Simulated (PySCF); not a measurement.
# KOH (SMILES [OH][K]) at CCSD(T)/def2-TZVPPD

What is the energy change on altering one bond length of KOH at CCSD(T)/def2-TZVPPD? The job is set up through a Python script.

Program for the calculation: PySCF 2.14.0.

9 further runs of the same task are left out: 4 that didn't finish, 5 set aside as unsound or not needed.

**1. Starting point**

KOH has 3 atoms, charge 0, and is taken as a singlet. As SMILES, `[OH][K]`. The coordinates come from a PBE0-D4/def2-TZVP relaxation.

Bond lengths: O1–K2 2.210 Å, O1–H3 0.955 Å. Angles: K2–O1–H3 180.0°.

**2. The energy at CCSD(T)/def2-TZVPPD**

Input file input.xyz:

```xyz
3

O     -0.368800     0.046800    -0.196900
K      1.559600    -0.315600     0.819400
H     -1.201800     0.204000    -0.635700
```

Input file calc.py:

```python
from pyscf import gto, cc

molecule = gto.M(
    atom='input.xyz',
    basis='def2-tzvppd',
    verbose=3,
    max_memory=1860,
)

calc0 = molecule.RHF()
calc0.conv_tol = 1e-10
calc0.kernel()
if not calc0.converged:
    calc0 = calc0.newton().run(calc0.mo_coeff, calc0.mo_occ)

mycc = cc.CCSD(calc0, frozen=6)
mycc.kernel()
e_t = mycc.ccsd_t()
e_final = mycc.e_tot + e_t
print(f'total energy: {e_final:.8f} hartree')
```

Launch:

```console
$ OMP_NUM_THREADS=1 python calc.py
```

Standard output:

```text
converged SCF energy = -674.641364706819
E(CCSD) = -675.0835129401665  E_corr = -0.4421482333474106
CCSD(T) correction = -0.0124984200830088
total energy: -675.09601136 hartree
```

It took 32 s on 1 thread of Arm Neoverse V1, shared host; peak memory 0.49 GiB.

**3. The distorted shape**

Input file geometry.xyz:

```xyz
3

O     -1.332999     0.228000    -0.705049
K      1.559600    -0.315600     0.819400
H     -2.165999     0.385200    -1.143849
```

Input file job.py:

```python
from pyscf import gto, cc

system = gto.M(
    atom='geometry.xyz',
    verbose=3,
    basis='def2-tzvppd',
    max_memory=1860,
)

mf = system.RHF()
mf.conv_tol = 1e-10
mf.kernel()
if not mf.converged:
    mf = mf.newton().run(mf.mo_coeff, mf.mo_occ)

mycc = cc.CCSD(mf, frozen=6)
mycc.kernel()
e_t = mycc.ccsd_t()
e_final = mycc.e_tot + e_t
print('Final energy', e_final)
```

Launch:

```console
$ OMP_NUM_THREADS=1 python job.py
```

Standard output:

```text
converged SCF energy = -674.589678145944
E(CCSD) = -675.0309648164798  E_corr = -0.4412866705362177
CCSD(T) correction = -0.0131350374761727
Final energy -675.044099853956
```

It took 32 s on 1 thread of Arm Neoverse V1, shared host; peak memory 0.49 GiB.

**4. Summary of results**

At CCSD(T)/def2-TZVPPD, 6 core orbitals frozen:

| quantity | value |
| --- | --- |
| first shape: total energy | -675.09601 Eh |
| first shape: dipole moment (Hartree–Fock density) | 7.56 D |
| first shape: HOMO energy (Hartree–Fock orbitals) | -8.85 eV |
| first shape: LUMO energy (Hartree–Fock orbitals) | -0.05 eV |
| first shape: HOMO–LUMO gap (Hartree–Fock orbitals) | 8.80 eV |
| first shape: correlation energy (6 core orbitals frozen) | -454.6 mEh |
| first shape: (T) correction | -12.50 mEh |
| first shape: T1 diagnostic | 0.013 |
| distorted shape: total energy | -675.04410 Eh |
| distorted shape: dipole moment (Hartree–Fock density) | 13.62 D |
| distorted shape: HOMO energy (Hartree–Fock orbitals) | -7.15 eV |
| distorted shape: LUMO energy (Hartree–Fock orbitals) | -0.69 eV |
| distorted shape: HOMO–LUMO gap (Hartree–Fock orbitals) | 6.46 eV |
| distorted shape: correlation energy (6 core orbitals frozen) | -454.4 mEh |
| distorted shape: (T) correction | -13.14 mEh |
| distorted shape: T1 diagnostic | 0.017 |
| energy change with the O1–K2 bond stretched from 2.210 to 3.315 Å | 1.413 eV |

In words: With the O1–K2 bond stretched from 2.210 to 3.315 Å the energy rises by 1.41 eV (136 kJ/mol). The first shape isn't relaxed at this level, so the change isn't measured from a minimum. The triples (first shape) make up 2.7 % of the correlation energy. Mulliken charges (distorted shape) of the mean-field density run from -0.99 on O1 to +0.97 on K2; in a basis this large or diffuse they mean little. The triples (distorted shape) make up 2.9 % of the correlation energy.
